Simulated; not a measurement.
Predict the output of the script below (unnamed code's Python interface).

`cas_brcu.py`
```python
"""Active-space calculation on BrCu."""

import logging
import sys

import dft

logging.basicConfig(stream=sys.stdout, format="[%(levelname)s] %(message)s")
logger = logging.getLogger("brcu")
logger.setLevel(logging.INFO)

GEOMETRY = """
Cu    0.00000    0.00000    0.00000
Br    0.00000    0.00000    2.25000
"""

mol = dft.Crystal.molecule()
for line in GEOMETRY.strip().splitlines():
    symbol, *xyz = line.split()
    mol = mol.atom(symbol, [float(v) for v in xyz])

calc = (
    mol.calculation()
    .basis(gaussian="def2-SVP")
    .correlation(active_electrons=6, active_orbitals=6)  # correlation on top of the mean field
)
for method in [None, "sc_nevpt2"]:
    r = (calc if method is None else calc.correlation(method)).run(threads=1).report
    space = r["configurations"]
    state = space["states"][0]
    print(method or "casscf", f"total {r['free_energy_ev'] / 27.211386246:.6f} Ha, active-space state {state['energy']['hartree']:.6f} Ha, mean field {r['reference_energy_ev'] / 27.211386246:.6f} Ha")
    print("  determinants", state["n_determinants"], " natural occupations", [round(n, 3) for n in space["natural_occupations"]])
print("effectively unpaired electrons, sum of min(n, 2 - n):", round(sum(min(n, 2 - n) for n in space["natural_occupations"]), 3))
```

```console
$ python cas_brcu.py
casscf total -4210.929793 Ha, active-space state -4210.929793 Ha, mean field -4210.860842 Ha
  determinants 400  natural occupations [1.986, 1.986, 1.983, 0.017, 0.014, 0.014]
RunWarning: the results are in doubt because another end's mean lies 0.753 eV lower, and its corrected mean 0.798 eV higher
sc_nevpt2 total -4211.458300 Ha, active-space state -4210.902005 Ha, mean field -4210.860842 Ha
  determinants 112  natural occupations [1.988, 1.988, 1.977, 0.018, 0.014, 0.014]
effectively unpaired electrons, sum of min(n, 2 - n): 0.094
```
(Warnings from the package without file and line.)

Notes:
- The settings weren't tested for convergence.
- The geometry is a force-field or estimated start, not a minimum of this method, and the basis set is short of its limit. The active space starts as a window about the frontier orbitals and is then optimised, not chosen by chemistry.
- The spin state was assumed, and another may lie lower.
- The whole script took 25 s on 1 thread of Arm Neoverse V1, with other jobs on the host, peak memory 0.24 GiB.

(Lines on the test bed's own set-up are left out of the output.)
